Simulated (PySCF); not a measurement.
**C2H9GeOP: core binding energies at several levels of theory**

How much do the core binding energies of C2H9GeOP (`CC[O][GeH2][PH2]`) depend on the level of theory, and what does each level cost?

Computed with PySCF 2.14.0, with density-fitted response routines of our own, on a single molecule in the gas phase. Atoms are numbered from 0 throughout.

### Step 1. Starting geometry

14 atoms, charge 0, multiplicity 1; geometry from: GFN2-xTB. The atoms were then displaced at random by about 0.01 Å, so the start is not that level's minimum.

Bonds of the start (Å): C0–C1 1.49, C1–O2 1.40, O2–Ge3 1.80, Ge3–P4 2.26, C0–H5 1.10, C0–H6 1.10, C0–H7 1.10, C1–H8 1.08, C1–H9 1.11, Ge3–H10 1.54, Ge3–H11 1.53, P4–H12 1.40, P4–H13 1.37.

### Step 2. Relaxing the molecule at PBE0-D3(BJ)/def2-SVP

The job: settings as JSON, then the geometry in Å.

```
{"job": {"xc": "PBE0", "basis": "def2-SVP", "d3": "d3bj", "grid": 1, "shake": 0.01, "kind": "geom"}, "charge": 0, "multiplicity": 1}
C     -2.235240     0.902890    -0.198130
C     -1.323400    -0.239720     0.074640
O     -0.008390     0.192420    -0.134870
Ge     1.483770    -0.811670    -0.014090
P      3.072430     0.738780    -0.424450
H     -3.289830     0.627700    -0.042300
H     -2.008100     1.756410     0.457900
H     -2.122450     1.266320    -1.235490
H     -1.553500    -1.069190    -0.571090
H     -1.448240    -0.583730     1.120290
H      1.463460    -1.449600     1.387130
H      1.255290    -1.997930    -0.954420
H      2.682470     0.865120    -1.760230
H      4.024560    -0.212870    -0.687680
```

Started as:

```
$ OMP_NUM_THREADS=1 python probes_run.py task.json out
```

One launch serves the whole session: the jobs run in the order shown.

Output:

```text
step   0  E = -2574.16343477  max force = 0.032137
step   1  E = -2574.16978565  max force = 0.011174
step   2  E = -2574.17036199  max force = 0.001801
step   3  E = -2574.17042354  max force = 0.000690
step   4  E = -2574.17046160  max force = 0.000958
step   5  E = -2574.17048635  max force = 0.000675
step   6  E = -2574.17050894  max force = 0.000614
step   7  E = -2574.17053773  max force = 0.000660
step   8  E = -2574.17056267  max force = 0.000949
step   9  E = -2574.17057125  max force = 0.000689
step  10  E = -2574.17057070  max force = 0.000303
optimisation converged
```

Run time: 100 s. Hardware: 1 thread of Arm Neoverse V1, shared host; peak memory 0.53 GiB.

Relaxation path:

```
step  energy from step 0 (eV)  largest force component (eV/Å)
   0                   0.0000                          1.6526
   1                  -0.1728                          0.5746
   2                  -0.1885                          0.0926
   3                  -0.1902                          0.0355
   4                  -0.1912                          0.0493
   5                  -0.1919                          0.0347
   6                  -0.1925                          0.0316
   7                  -0.1933                          0.0339
   8                  -0.1940                          0.0488
   9                  -0.1942                          0.0354
  10                  -0.1942                          0.0156
```

Close pairs (by a distance rule), those that changed most:

```
   bond  before (Å)  after (Å)  change (Å)
 P4–H13       1.372      1.431      +0.059
 Ge3–P4       2.257      2.312      +0.055
  C1–H8       1.076      1.109      +0.033
 P4–H12       1.397      1.429      +0.031
  C0–C1       1.487      1.511      +0.024
 O2–Ge3       1.803      1.783      -0.020
Ge3–H11       1.531      1.547      +0.016
Ge3–H10       1.540      1.546      +0.006
```

The final coordinates are the input of the step that follows.

```
                         at the end point                value
  point group (found at 0.08 Å tolerance)                   C1
rotational constants (GHz, main isotopes)  5.712, 1.127, 0.972
                        dipole moment (D)                 1.64
```

### Step 3. Core-electron binding energies: SCAN, X2C

The job: settings as JSON, then the geometry in Å.

```
{"job": {"kind": "xps"}, "charge": 0, "multiplicity": 1}
C     -2.306535     0.890520     0.065530
C     -1.266127    -0.204428     0.117155
O     -0.013696     0.341358    -0.213840
Ge     1.456078    -0.666528    -0.166592
P      3.120618     0.793966    -0.831358
H     -3.306133     0.496060     0.303531
H     -2.060811     1.685307     0.785358
H     -2.335773     1.339107    -0.938670
H     -1.540064    -1.017692    -0.586027
H     -1.247246    -0.657294     1.130000
H      1.702143    -1.144241     1.283069
H      1.244903    -1.887881    -1.092416
H      2.828148     0.628307    -2.219835
H      4.107295    -0.242674    -0.836147
```

Method: delta-SCF UKS SCAN, pcX-2 on the ionised atom, pcseg-1 elsewhere, spin-free X2C.

Output:

```text
ground state, core basis on atom 0 (C), 163 functions
  cycle   1  E = -2592.79233412  |g| = 7.02e-01
  cycle   2  E = -2592.32258731  |g| = 1.62e+00
  cycle   3  E = -2592.89373296  |g| = 1.80e-01
  cycle   4  E = -2592.90028109  |g| = 7.77e-02
  cycle   5  E = -2592.90167652  |g| = 1.46e-02
  cycle   6  E = -2592.90174377  |g| = 4.48e-03
  cycle   7  E = -2592.90174816  |g| = 1.17e-03
  cycle   8  E = -2592.90175056  |g| = 2.30e-04
  E(ground) = -2593.06322028 Eh
hole in C 1s of atom 0
  cycle   1  E = -2581.66825701  |g| = 1.50e+00
  cycle   2  E = -2580.36449714  |g| = 1.98e+00
  cycle   3  E = -2582.11944946  |g| = 4.30e-01
  cycle   4  E = -2582.19775620  |g| = 2.26e-01
  cycle   5  E = -2582.22043560  |g| = 1.14e-01
  cycle   6  E = -2582.22509186  |g| = 3.81e-02
  cycle   7  E = -2582.22579911  |g| = 1.06e-02
  cycle   8  E = -2582.22587096  |g| = 4.08e-03
  cycle   9  E = -2582.22588462  |g| = 1.68e-03
  cycle  10  E = -2582.22588748  |g| = 7.74e-04
  cycle  11  E = -2582.22588746  |g| = 2.67e-04
  E(ion) = -2582.38648449 Eh   <S^2> = 0.7671   hole on atom = 1.000   binding energy = 290.529 eV
ground state, core basis on atom 1 (C), 163 functions
  cycle   1  E = -2592.90411853  |g| = 5.82e-02
  cycle   2  E = -2592.90409345  |g| = 2.11e-02
  cycle   3  E = -2592.90411526  |g| = 1.88e-02
  cycle   4  E = -2592.90420648  |g| = 2.33e-03
  cycle   5  E = -2592.90420560  |g| = 8.66e-04
  cycle   6  E = -2592.90420686  |g| = 4.94e-05
  E(ground) = -2593.06513881 Eh
hole in C 1s of atom 1
  cycle   1  E = -2581.61182430  |g| = 1.51e+00
  cycle   2  E = -2578.59232685  |g| = 2.56e+00
  cycle   3  E = -2581.71210059  |g| = 9.61e-01
  cycle   4  E = -2582.07760313  |g| = 5.05e-01
  cycle   5  E = -2582.16292850  |g| = 1.57e-01
  cycle   6  E = -2582.17192379  |g| = 5.55e-02
  cycle   7  E = -2582.17412785  |g| = 1.20e-02
  cycle   8  E = -2582.17423632  |g| = 5.32e-03
  cycle   9  E = -2582.17425159  |g| = 2.09e-03
  cycle  10  E = -2582.17425651  |g| = 1.03e-03
  cycle  11  E = -2582.17425867  |g| = 3.29e-04
  E(ion) = -2582.33483852 Eh   <S^2> = 0.7729   hole on atom = 1.000   binding energy = 291.986 eV
ground state, core basis on atom 2 (O), 163 functions
  cycle   1  E = -2592.93375015  |g| = 1.02e-01
  cycle   2  E = -2592.93219998  |g| = 1.03e-01
  cycle   3  E = -2592.93345352  |g| = 6.42e-02
  cycle   4  E = -2592.93418401  |g| = 6.10e-03
  cycle   5  E = -2592.93419452  |g| = 1.07e-03
  cycle   6  E = -2592.93419681  |g| = 1.65e-04
  E(ground) = -2593.09283622 Eh
hole in O 1s of atom 2
  cycle   1  E = -2572.34153096  |g| = 2.23e+00
  cycle   2  E = -2571.64515690  |g| = 2.34e+00
  cycle   3  E = -2573.10779915  |g| = 4.63e-01
  cycle   4  E = -2573.16827775  |g| = 1.74e-01
  cycle   5  E = -2573.18611388  |g| = 5.62e-02
  cycle   6  E = -2573.18805131  |g| = 1.23e-02
  cycle   7  E = -2573.18814326  |g| = 4.68e-03
  cycle   8  E = -2573.18816315  |g| = 1.39e-03
  cycle   9  E = -2573.18816115  |g| = 4.38e-04
  E(ion) = -2573.34792440 Eh   <S^2> = 0.7636   hole on atom = 1.000   binding energy = 537.286 eV
ground state, core basis on atom 4 (P), 174 functions
  cycle   1  E = -2593.01376684  |g| = 3.48e-01
  cycle   2  E = -2593.00980126  |g| = 1.63e-01
  cycle   3  E = -2593.00340533  |g| = 2.43e-01
  cycle   4  E = -2593.01511974  |g| = 1.42e-02
  cycle   5  E = -2593.01518178  |g| = 4.11e-03
  cycle   6  E = -2593.01518217  |g| = 4.70e-04
  E(ground) = -2593.14659406 Eh
hole in P 1s of atom 4
  cycle   1  E = -2512.85000138  |g| = 4.72e+00
  cycle   2  E = -2508.27824194  |g| = 3.05e+00
  cycle   3  E = -2487.25207120  |g| = 4.51e+00
  cycle   4  E = -2513.26846919  |g| = 1.09e+00
  cycle   5  E = -2513.79351991  |g| = 6.76e-01
  cycle   6  E = -2513.98694842  |g| = 1.94e-01
  cycle   7  E = -2513.99515172  |g| = 1.31e-01
  cycle   8  E = -2514.00361773  |g| = 1.61e-02
  cycle   9  E = -2514.00376107  |g| = 3.84e-03
  cycle  10  E = -2514.00376693  |g| = 1.83e-03
  cycle  11  E = -2514.00376779  |g| = 3.83e-04
  E(ion) = -2514.13591367 Eh   <S^2> = 0.7520   hole on atom = 1.000   binding energy = 2149.990 eV
hole in P 2p of atom 4
  cycle   1  E = -2587.58797506  |g| = 1.38e+00
  cycle   2  E = -2585.42248145  |g| = 1.91e+00
  cycle   3  E = -2587.49965058  |g| = 9.08e-01
  cycle   4  E = -2587.95344112  |g| = 2.09e-01
  cycle   5  E = -2587.96645398  |g| = 1.82e-01
  cycle   6  E = -2587.98092132  |g| = 4.61e-02
  cycle   7  E = -2587.98179433  |g| = 1.31e-02
  cycle   8  E = -2587.98190287  |g| = 3.07e-03
  cycle   9  E = -2587.98190858  |g| = 1.09e-03
  cycle  10  E = -2587.98190615  |g| = 4.79e-04
  E(ion) = -2588.12388520 Eh   <S^2> = 0.7536   hole on atom = 1.002   binding energy = 136.675 eV
  2p3/2 = 136.443 eV   2p1/2 = 137.334 eV
```

Wall time 39 s (1 thread of Arm Neoverse V1, shared host); peak memory 0.65 GiB.

Binding energies by hole, beside the orbital energy of the ground state; the difference holds orbital relaxation and, for a density functional, its self-interaction error:

```
     hole  stands for                   environment  ΔSCF (eV; 2p as the shell's mean)  −ε (eV)   ⟨S²⟩
C1s on C0          C0                 methyl carbon                             290.53    273.3  0.767
C1s on C1          C1           sp3 CH2 bonded to O                             291.99    274.9  0.773
O1s on O2          O2        oxygen bonded to C, Ge                             537.29    516.3  0.764
P1s on P4          P4  phosphorus bonded to Ge, 2 H                            2149.99   2092.9  0.752
P2p on P4          P4  phosphorus bonded to Ge, 2 H                             136.74    125.9  0.754
```

With the spin-orbit splitting: P4 2p3/2 136.44, 2p1/2 137.33 eV. The table gives each 2p level as the mean over the whole 2p shell (two parts 2p3/2, one part 2p1/2), which differs a little from the single hole in the log.

### Step 4. X-ray photoelectron lines: B3LYP, X2C

The job, as its differences from that of step 3:

```diff
@@ -1,2 +1,2 @@
-{"job": {"kind": "xps"}, "charge": 0, "multiplicity": 1}
+{"job": {"kind": "xps", "xc": "B3LYP"}, "charge": 0, "multiplicity": 1}
 C     -2.306535     0.890520     0.065530
```

With the program's defaults for keys left out, this is: delta-SCF UKS B3LYP, pcX-2 on the ionised atom, pcseg-1 elsewhere, spin-free X2C.

Output:

```text
ground state, core basis on atom 0 (C), 163 functions
  cycle   1  E = -2592.96652755  |g| = 7.11e-01
  cycle   2  E = -2592.62522339  |g| = 1.46e+00
  cycle   3  E = -2593.06956679  |g| = 1.23e-01
  cycle   4  E = -2593.07230757  |g| = 5.90e-02
  cycle   5  E = -2593.07312494  |g| = 6.83e-03
  cycle   6  E = -2593.07313917  |g| = 1.95e-03
  cycle   7  E = -2593.07314207  |g| = 4.65e-04
  E(ground) = -2593.07713347 Eh
hole in C 1s of atom 0
  cycle   1  E = -2581.84352067  |g| = 1.51e+00
  cycle   2  E = -2581.43585005  |g| = 1.66e+00
  cycle   3  E = -2582.36748159  |g| = 2.54e-01
  cycle   4  E = -2582.38763370  |g| = 1.18e-01
  cycle   5  E = -2582.39273042  |g| = 3.12e-02
  cycle   6  E = -2582.39310407  |g| = 4.74e-03
  cycle   7  E = -2582.39311887  |g| = 1.94e-03
  cycle   8  E = -2582.39312216  |g| = 7.09e-04
  cycle   9  E = -2582.39312261  |g| = 2.98e-04
  E(ion) = -2582.39701629 Eh   <S^2> = 0.7597   hole on atom = 1.000   binding energy = 290.621 eV
ground state, core basis on atom 1 (C), 163 functions
  cycle   1  E = -2593.07473097  |g| = 4.37e-02
  cycle   2  E = -2593.07470694  |g| = 2.11e-02
  cycle   3  E = -2593.07475469  |g| = 1.45e-02
  cycle   4  E = -2593.07480223  |g| = 1.49e-03
  cycle   5  E = -2593.07480070  |g| = 4.28e-04
  E(ground) = -2593.07879158 Eh
hole in C 1s of atom 1
  cycle   1  E = -2581.78648970  |g| = 1.51e+00
  cycle   2  E = -2579.04627809  |g| = 2.52e+00
  cycle   3  E = -2582.00181102  |g| = 8.29e-01
  cycle   4  E = -2582.27153674  |g| = 4.38e-01
  cycle   5  E = -2582.33655394  |g| = 1.19e-01
  cycle   6  E = -2582.34209868  |g| = 3.41e-02
  cycle   7  E = -2582.34290499  |g| = 6.02e-03
  cycle   8  E = -2582.34293445  |g| = 2.01e-03
  cycle   9  E = -2582.34293728  |g| = 7.91e-04
  cycle  10  E = -2582.34293743  |g| = 3.19e-04
  E(ion) = -2582.34681310 Eh   <S^2> = 0.7613   hole on atom = 1.000   binding energy = 292.032 eV
ground state, core basis on atom 2 (O), 163 functions
  cycle   1  E = -2593.10425235  |g| = 7.24e-02
  cycle   2  E = -2593.10369593  |g| = 6.77e-02
  cycle   3  E = -2593.10425403  |g| = 3.73e-02
  cycle   4  E = -2593.10448807  |g| = 3.87e-03
  cycle   5  E = -2593.10449540  |g| = 6.16e-04
  cycle   6  E = -2593.10449223  |g| = 6.33e-05
  E(ground) = -2593.10776423 Eh
hole in O 1s of atom 2
  cycle   1  E = -2572.52845065  |g| = 2.25e+00
  cycle   2  E = -2572.00883800  |g| = 2.28e+00
  cycle   3  E = -2573.32786302  |g| = 3.49e-01
  cycle   4  E = -2573.36370260  |g| = 9.91e-02
  cycle   5  E = -2573.36862034  |g| = 2.88e-02
  cycle   6  E = -2573.36906693  |g| = 4.42e-03
  cycle   7  E = -2573.36907749  |g| = 1.27e-03
  cycle   8  E = -2573.36907797  |g| = 3.91e-04
  E(ion) = -2573.37218622 Eh   <S^2> = 0.7576   hole on atom = 1.000   binding energy = 537.032 eV
ground state, core basis on atom 4 (P), 174 functions
  cycle   1  E = -2593.16718712  |g| = 1.98e-01
  cycle   2  E = -2593.16629994  |g| = 9.26e-02
  cycle   3  E = -2593.16568219  |g| = 1.05e-01
  cycle   4  E = -2593.16775908  |g| = 8.72e-03
  cycle   5  E = -2593.16777134  |g| = 1.42e-03
  cycle   6  E = -2593.16777350  |g| = 1.71e-04
  E(ground) = -2593.17176868 Eh
hole in P 1s of atom 4
  cycle   1  E = -2513.07286682  |g| = 4.76e+00
  cycle   2  E = -2511.63646748  |g| = 2.50e+00
  cycle   3  E = -2507.41809178  |g| = 2.86e+00
  cycle   4  E = -2514.14205804  |g| = 3.64e-01
  cycle   5  E = -2514.19958377  |g| = 1.98e-01
  cycle   6  E = -2514.21920317  |g| = 4.41e-02
  cycle   7  E = -2514.22010692  |g| = 2.18e-02
  cycle   8  E = -2514.22031926  |g| = 7.49e-03
  cycle   9  E = -2514.22034063  |g| = 1.33e-03
  cycle  10  E = -2514.22034092  |g| = 5.21e-04
  cycle  11  E = -2514.22034047  |g| = 1.23e-04
  E(ion) = -2514.22438963 Eh   <S^2> = 0.7518   hole on atom = 1.000   binding energy = 2148.268 eV
hole in P 2p of atom 4
  cycle   1  E = -2587.76523741  |g| = 1.37e+00
  cycle   2  E = -2586.10708736  |g| = 1.66e+00
  cycle   3  E = -2587.75245127  |g| = 8.34e-01
  cycle   4  E = -2588.11914621  |g| = 1.86e-01
  cycle   5  E = -2588.14258892  |g| = 1.38e-01
  cycle   6  E = -2588.15011377  |g| = 3.29e-02
  cycle   7  E = -2588.15053973  |g| = 9.33e-03
  cycle   8  E = -2588.15058920  |g| = 1.48e-03
  cycle   9  E = -2588.15059130  |g| = 5.81e-04
  cycle  10  E = -2588.15059130  |g| = 1.45e-04
  E(ion) = -2588.15459268 Eh   <S^2> = 0.7525   hole on atom = 1.002   binding energy = 136.524 eV
  2p3/2 = 136.290 eV   2p1/2 = 137.175 eV
```

It took 59 s on 1 thread of Arm Neoverse V1, shared host; peak memory 0.7 GiB.

Binding energies by hole, beside the orbital energy of the ground state; the difference holds orbital relaxation and, for a density functional, its self-interaction error:

```
     hole  stands for                   environment  ΔSCF (eV; 2p as the shell's mean)  −ε (eV)   ⟨S²⟩
C1s on C0          C0                 methyl carbon                             290.62    276.7  0.760
C1s on C1          C1           sp3 CH2 bonded to O                             292.03    278.3  0.761
O1s on O2          O2        oxygen bonded to C, Ge                             537.03    520.5  0.758
P1s on P4          P4  phosphorus bonded to Ge, 2 H                            2148.27   2102.4  0.752
P2p on P4          P4  phosphorus bonded to Ge, 2 H                             136.59    128.1  0.752
```

With the spin-orbit splitting: P4 2p3/2 136.29, 2p1/2 137.18 eV. The table gives each 2p level as the mean over the whole 2p shell (two parts 2p3/2, one part 2p1/2), which differs a little from the single hole in the log.

### Step 5. Core-electron binding energies: PBE0, X2C

The job, as its differences from that of step 4:

```diff
@@ -1,2 +1,2 @@
-{"job": {"kind": "xps", "xc": "B3LYP"}, "charge": 0, "multiplicity": 1}
+{"job": {"kind": "xps", "xc": "PBE0"}, "charge": 0, "multiplicity": 1}
 C     -2.306535     0.890520     0.065530
```

With the program's defaults for keys left out, this is: delta-SCF UKS PBE0, pcX-2 on the ionised atom, pcseg-1 elsewhere, spin-free X2C.

Output:

```text
ground state, core basis on atom 0 (C), 163 functions
  cycle   1  E = -2592.32830280  |g| = 6.46e-01
  cycle   2  E = -2592.11713547  |g| = 1.20e+00
  cycle   3  E = -2592.41525850  |g| = 9.59e-02
  cycle   4  E = -2592.41694202  |g| = 4.25e-02
  cycle   5  E = -2592.41737929  |g| = 4.49e-03
  cycle   6  E = -2592.41738380  |g| = 1.25e-03
  cycle   7  E = -2592.41738294  |g| = 3.33e-04
  E(ground) = -2592.42060666 Eh
hole in C 1s of atom 0
  cycle   1  E = -2581.21022847  |g| = 1.51e+00
  cycle   2  E = -2580.93623207  |g| = 1.53e+00
  cycle   3  E = -2581.73594440  |g| = 2.40e-01
  cycle   4  E = -2581.75510818  |g| = 9.66e-02
  cycle   5  E = -2581.75854087  |g| = 2.65e-02
  cycle   6  E = -2581.75881641  |g| = 4.29e-03
  cycle   7  E = -2581.75883048  |g| = 1.96e-03
  cycle   8  E = -2581.75883557  |g| = 7.28e-04
  cycle   9  E = -2581.75883567  |g| = 2.42e-04
  E(ion) = -2581.76195465 Eh   <S^2> = 0.7626   hole on atom = 1.000   binding energy = 290.037 eV
ground state, core basis on atom 1 (C), 163 functions
  cycle   1  E = -2592.41959082  |g| = 5.91e-02
  cycle   2  E = -2592.41958772  |g| = 1.79e-02
  cycle   3  E = -2592.41960072  |g| = 1.56e-02
  cycle   4  E = -2592.41965403  |g| = 1.05e-03
  cycle   5  E = -2592.41965659  |g| = 3.27e-04
  E(ground) = -2592.42285423 Eh
hole in C 1s of atom 1
  cycle   1  E = -2581.15334259  |g| = 1.51e+00
  cycle   2  E = -2579.23988943  |g| = 2.32e+00
  cycle   3  E = -2581.51165203  |g| = 6.24e-01
  cycle   4  E = -2581.65414083  |g| = 3.83e-01
  cycle   5  E = -2581.70428081  |g| = 9.29e-02
  cycle   6  E = -2581.70782271  |g| = 2.28e-02
  cycle   7  E = -2581.70815819  |g| = 5.32e-03
  cycle   8  E = -2581.70818620  |g| = 2.03e-03
  cycle   9  E = -2581.70819151  |g| = 9.68e-04
  cycle  10  E = -2581.70819191  |g| = 3.21e-04
  E(ion) = -2581.71127260 Eh   <S^2> = 0.7651   hole on atom = 1.000   binding energy = 291.477 eV
ground state, core basis on atom 2 (O), 163 functions
  cycle   1  E = -2592.44917442  |g| = 9.45e-02
  cycle   2  E = -2592.44878116  |g| = 6.06e-02
  cycle   3  E = -2592.44899363  |g| = 5.04e-02
  cycle   4  E = -2592.44942578  |g| = 4.41e-03
  cycle   5  E = -2592.44942919  |g| = 5.73e-04
  cycle   6  E = -2592.44943098  |g| = 6.08e-05
  E(ground) = -2592.45201685 Eh
hole in O 1s of atom 2
  cycle   1  E = -2571.88706281  |g| = 2.24e+00
  cycle   2  E = -2571.50490098  |g| = 2.17e+00
  cycle   3  E = -2572.69509487  |g| = 3.26e-01
  cycle   4  E = -2572.72710154  |g| = 8.41e-02
  cycle   5  E = -2572.73051104  |g| = 2.33e-02
  cycle   6  E = -2572.73079873  |g| = 3.64e-03
  cycle   7  E = -2572.73080496  |g| = 1.21e-03
  cycle   8  E = -2572.73080678  |g| = 4.07e-04
  E(ion) = -2572.73319782 Eh   <S^2> = 0.7590   hole on atom = 1.000   binding energy = 536.576 eV
ground state, core basis on atom 4 (P), 174 functions
  cycle   1  E = -2592.51119633  |g| = 2.48e-01
  cycle   2  E = -2592.51009511  |g| = 9.99e-02
  cycle   3  E = -2592.50910138  |g| = 1.21e-01
  cycle   4  E = -2592.51189743  |g| = 5.93e-03
  cycle   5  E = -2592.51190500  |g| = 9.10e-04
  cycle   6  E = -2592.51190309  |g| = 1.19e-04
  E(ground) = -2592.51517574 Eh
hole in P 1s of atom 4
  cycle   1  E = -2512.44367902  |g| = 4.75e+00
  cycle   2  E = -2511.20493550  |g| = 2.35e+00
  cycle   3  E = -2508.49164411  |g| = 2.36e+00
  cycle   4  E = -2513.55723673  |g| = 2.48e-01
  cycle   5  E = -2513.57603800  |g| = 1.74e-01
  cycle   6  E = -2513.59000734  |g| = 4.22e-02
  cycle   7  E = -2513.59077094  |g| = 1.70e-02
  cycle   8  E = -2513.59088552  |g| = 3.42e-03
  cycle   9  E = -2513.59088986  |g| = 7.78e-04
  cycle  10  E = -2513.59089157  |g| = 2.35e-04
  E(ion) = -2513.59423434 Eh   <S^2> = 0.7519   hole on atom = 1.000   binding energy = 2147.548 eV
hole in P 2p of atom 4
  cycle   1  E = -2587.11891286  |g| = 1.36e+00
  cycle   2  E = -2587.15955374  |g| = 1.02e+00
  cycle   3  E = -2587.48802837  |g| = 1.54e-01
  cycle   4  E = -2587.50098392  |g| = 7.30e-02
  cycle   5  E = -2587.50305066  |g| = 3.56e-02
  cycle   6  E = -2587.50359732  |g| = 5.22e-03
  cycle   7  E = -2587.50360878  |g| = 1.09e-03
  cycle   8  E = -2587.50361038  |g| = 5.24e-04
  cycle   9  E = -2587.50361022  |g| = 1.60e-04
  E(ion) = -2587.50690753 Eh   <S^2> = 0.7529   hole on atom = 1.002   binding energy = 136.282 eV
  2p3/2 = 136.046 eV   2p1/2 = 136.928 eV
```

Run time: 56 s. Hardware: 1 thread of Arm Neoverse V1, shared host; peak memory 0.69 GiB.

The holes in one table. −ε is the ground-state orbital energy:

```
     hole  stands for                   environment  ΔSCF (eV; 2p as the shell's mean)  −ε (eV)   ⟨S²⟩
C1s on C0          C0                 methyl carbon                             290.04    278.0  0.763
C1s on C1          C1           sp3 CH2 bonded to O                             291.48    279.6  0.765
O1s on O2          O2        oxygen bonded to C, Ge                             536.58    522.7  0.759
P1s on P4          P4  phosphorus bonded to Ge, 2 H                            2147.55   2106.6  0.752
P2p on P4          P4  phosphorus bonded to Ge, 2 H                             136.34    129.1  0.753
```

With the spin-orbit splitting: P4 2p3/2 136.05, 2p1/2 136.93 eV. The table gives each 2p level as the mean over the whole 2p shell (two parts 2p3/2, one part 2p1/2), which differs a little from the single hole in the log.

[end of part 1 of 3]
